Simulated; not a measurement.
# [GeH5]− (SMILES [H][Ge-]([H])([H])([H])[H]) at 6 levels

Wanted: a comparison of 6 runs (BLYP/STO-3G, UB3LYP/STO-3G, UPBE0/STO-3G, UMP2/STO-3G, CCSDTQ/STO-3G, CCSD(T)/STO-3G) of [GeH5]−. 

The calculation is run with an electronic-structure code.

## Step 1: Starting point

[GeH5]− has 6 atoms, charge -1, and is taken as a singlet. As SMILES, `[H][Ge-]([H])([H])([H])[H]`. The H6–Ge1 distance was set to 1.892 Å, away from the relaxed value.

Bond lengths: Ge1–H2 1.762 Å, Ge1–H3 1.782 Å, Ge1–H4 1.515 Å, Ge1–H5 1.514 Å. Angles: H2–Ge1–H3 179.8°, H2–Ge1–H4 90.4°, H2–Ge1–H5 90.0°, H3–Ge1–H4 89.6°, H3–Ge1–H5 89.8°, H4–Ge1–H5 120.0°.

## Step 2: The energy at BLYP/STO-3G (run 1)

The input, molecule.yaml:

```yaml
crystal:
  periodic: [false, false, false]
  atoms:
    - {symbol: Ge, position_ang: [0.186865, 0.328163, 0.012271]}
    - {symbol: H, position_ang: [0.163215, 0.323473, 1.774371]}
    - {symbol: H, position_ang: [0.208695, 0.338663, -1.769189]}
    - {symbol: H, position_ang: [1.701595, 0.340203, 0.021351]}
    - {symbol: H, position_ang: [-0.580345, 1.633333, 0.005731]}
    - {symbol: H, position_ang: [-0.746540, -1.317780, -0.016130]}
basis:
  gaussian:
    orbitals: STO-3G
hamiltonian:
  xc: {name: BLYP}
total_charge: -1
accuracy: high
```

The run is started by

```
dft run molecule.yaml --threads 1 --pin off --max-ram 2610MiB --events-out events.jsonl --progress --plain --runs-dir runs
```

The log of the run:

```text
Warning: RAYON_NUM_THREADS=1 ignored (pool sized by the plan → 1); use --threads N
Functional definition: BLYP
  name "BLYP"
  parameter beta = 0.0042
  parameter a = 0.04918
  parameter b = 0.132
  parameter c = 0.2533
  parameter d = 0.349
  exchange = b88_x(beta = beta)
  correlation = lyp_c(a = a, b = b, c = c, d = d)
310 factors; integrals over basis functions are off by at most 5.7e-9 eV
mean field evaluation 1: about -55774.1822 eV, gradient 2.6e2 eV
mean field evaluation 2: about -55885.6407 eV, gradient 7.7e1 eV
mean field evaluation 4: about -55936.5151 eV, gradient 1.5e1 eV
mean field evaluation 8: about -55937.3696 eV, gradient 2.5e-1 eV
mean field evaluation 16: about -55937.3133 eV, gradient 3.4e-6 eV
mean field -55937.31327137 eV, -2055.6583470502 hartree, gradient 8.9e-9 eV, S^2 0.000000; 0 other end points of the search recorded, 0 dependent functions left out
reference -55937.31330710 eV, -2055.6583483631 hartree; 19, 19 occupied and 4, 4 virtual orbitals, 310 factors
Total energy: -55937.31330710 eV, -2055.6583483631 hartree
```

Run time: 0.99 s. Hardware: 1 thread of Arm Neoverse V2, shared host; peak memory 0.09 GiB.

## Step 3: The energy at UB3LYP/STO-3G (run 2)

The input, job.yaml:

```yaml
crystal:
  periodic: [false, false, false]
  atoms:
    - {symbol: Ge, position_ang: [0.186865, 0.328163, 0.012271]}
    - {symbol: H, position_ang: [0.163215, 0.323473, 1.774371]}
    - {symbol: H, position_ang: [0.208695, 0.338663, -1.769189]}
    - {symbol: H, position_ang: [1.701595, 0.340203, 0.021351]}
    - {symbol: H, position_ang: [-0.580345, 1.633333, 0.005731]}
    - {symbol: H, position_ang: [-0.746540, -1.317780, -0.016130]}
basis:
  gaussian:
    orbitals: STO-3G
total_charge: -1
magnetization:
  spin_polarized: true
  initial_magnetization: 0
hamiltonian:
  xc: {name: B3LYP}
accuracy: high
```

The run is started by

```
dft run job.yaml --threads 1 --pin off --max-ram 2610MiB --events-out events.jsonl --progress --plain --runs-dir runs
```

The log of the run:

```text
Warning: RAYON_NUM_THREADS=1 ignored (pool sized by the plan → 1); use --threads N
Functional definition: B3LYP
  name "B3LYP"
  parameter a0 = 0.2
  parameter ax = 0.72
  parameter ac = 0.81
  exchange = (1 - a0 - ax)*slater_x + ax*b88_x + a0*exact_x
  correlation = (1 - ac)*vwn_rpa_c + ac*lyp_c
310 factors; integrals over basis functions are off by at most 5.7e-9 eV
mean field evaluation 1: about -55937.4261 eV, gradient 2.0e1 eV
mean field evaluation 2: about -55938.9299 eV, gradient 1.3e1 eV
mean field evaluation 4: about -55940.3589 eV, gradient 4.8e-1 eV
mean field evaluation 8: about -55940.3196 eV, gradient 5.1e-3 eV
mean field evaluation 16: about -55940.3196 eV, gradient 1.8e-8 eV
mean field -55940.31959282 eV, -2055.7688273255 hartree, gradient 1.8e-8 eV, S^2 0.000000; 0 other end points of the search recorded, 0 dependent functions left out
reference -55940.31961901 eV, -2055.7688282882 hartree; 19, 19 occupied and 4, 4 virtual orbitals, 310 factors
Total energy: -55940.31961901 eV, -2055.7688282882 hartree
```

Wall time 1.6 s (1 thread of Arm Neoverse V2, shared host); peak memory 0.12 GiB.

Runs 3 to 5 aren't shown in full; the table further down has their settings and results.

## Step 4: A single-point energy at CCSD(T)/STO-3G (run 6)

The input, input.yaml:

```yaml
crystal:
  periodic: [false, false, false]
  atoms:
    - {symbol: Ge, position_ang: [0.186865, 0.328163, 0.012271]}
    - {symbol: H, position_ang: [0.163215, 0.323473, 1.774371]}
    - {symbol: H, position_ang: [0.208695, 0.338663, -1.769189]}
    - {symbol: H, position_ang: [1.701595, 0.340203, 0.021351]}
    - {symbol: H, position_ang: [-0.580345, 1.633333, 0.005731]}
    - {symbol: H, position_ang: [-0.746540, -1.317780, -0.016130]}
basis:
  gaussian: {orbitals: STO-3G}
total_charge: -1
correlation: {method: ccsd_t, frozen_orbitals: {Ge: 9, H: 0}}
accuracy: high
scf: {omitted_lower_state_checks: [cluster_reference, increment]}
```

The run is started by

```
dft run input.yaml --threads 1 --pin off --max-ram 2610MiB --events-out events.jsonl --progress --plain --runs-dir runs
```

The log of the run, cut to the lines that bear on the results:

```text
Warning: RAYON_NUM_THREADS=1 ignored (pool sized by the plan → 1); use --threads N
Functional definition: HF
  name "HF"
[...]
310 factors; integrals over basis functions are off by at most 5.7e-9 eV
[...]
mean field -55900.99507078 eV, -2054.3236777956 hartree, gradient 4.9e-8 eV, S^2 0.000000; 0 other end points of the search recorded, 0 dependent functions left out
9 core orbitals not correlated: weight in the atoms' cores, before any rotation towards them, 1.000 or more for the frozen orbitals, at most 0.000 for the correlated occupied ones
reference -55900.99507078 eV, -2054.3236777956 hartree; 10, 10 occupied and 4, 4 virtual orbitals, 310 factors
second order -1.55194097 eV of doubles, -0.00000000 eV of singles
cycle   1  -2.04462576 eV  change   -4.9e-1 eV  update   6.8e-2
[...]
cycle  20  -2.34228298 eV  change    1.1e-9 eV  update  3.9e-10
perturbative correction -0.03029677 eV, -0.0011133857 hartree
Total energy: -55903.36765053 eV, -2054.4108684933 hartree
Checks for a lower state left out: cluster_reference, increment
```

Run time: 0.16 s. Hardware: 1 thread of Arm Neoverse V2, shared host.

## Step 5: The series

```tsv
run	level	frozen core orbitals	energy (Eh)	wall time
1	BLYP/STO-3G	–	-2055.658348	0.99 s
2	UB3LYP/STO-3G	–	-2055.768828	1.6 s
3	UPBE0/STO-3G	–	-2055.540681	1.7 s
4	UMP2/STO-3G	9	-2054.380711	0.12 s
5	CCSDTQ/STO-3G	9	-2054.411346	9.6 s
6	CCSD(T)/STO-3G	9	-2054.410868	0.16 s
```

## Step 6: What came out

```
                                          quantity           value
                               run 6: total energy  -2054.41087 Eh
run 6: correlation energy (9 core orbitals frozen)       -87.2 mEh
                             run 6: (T) correction       -1.11 mEh
                              run 6: T1 diagnostic           0.007
```

What this shows: Totals of different functionals can't be ranked against each other. In runs 1, 2, 3, 4, 5, 6 the basis is minimal, so the values are rough. All runs together took 14 s, the longest 9.6 s.
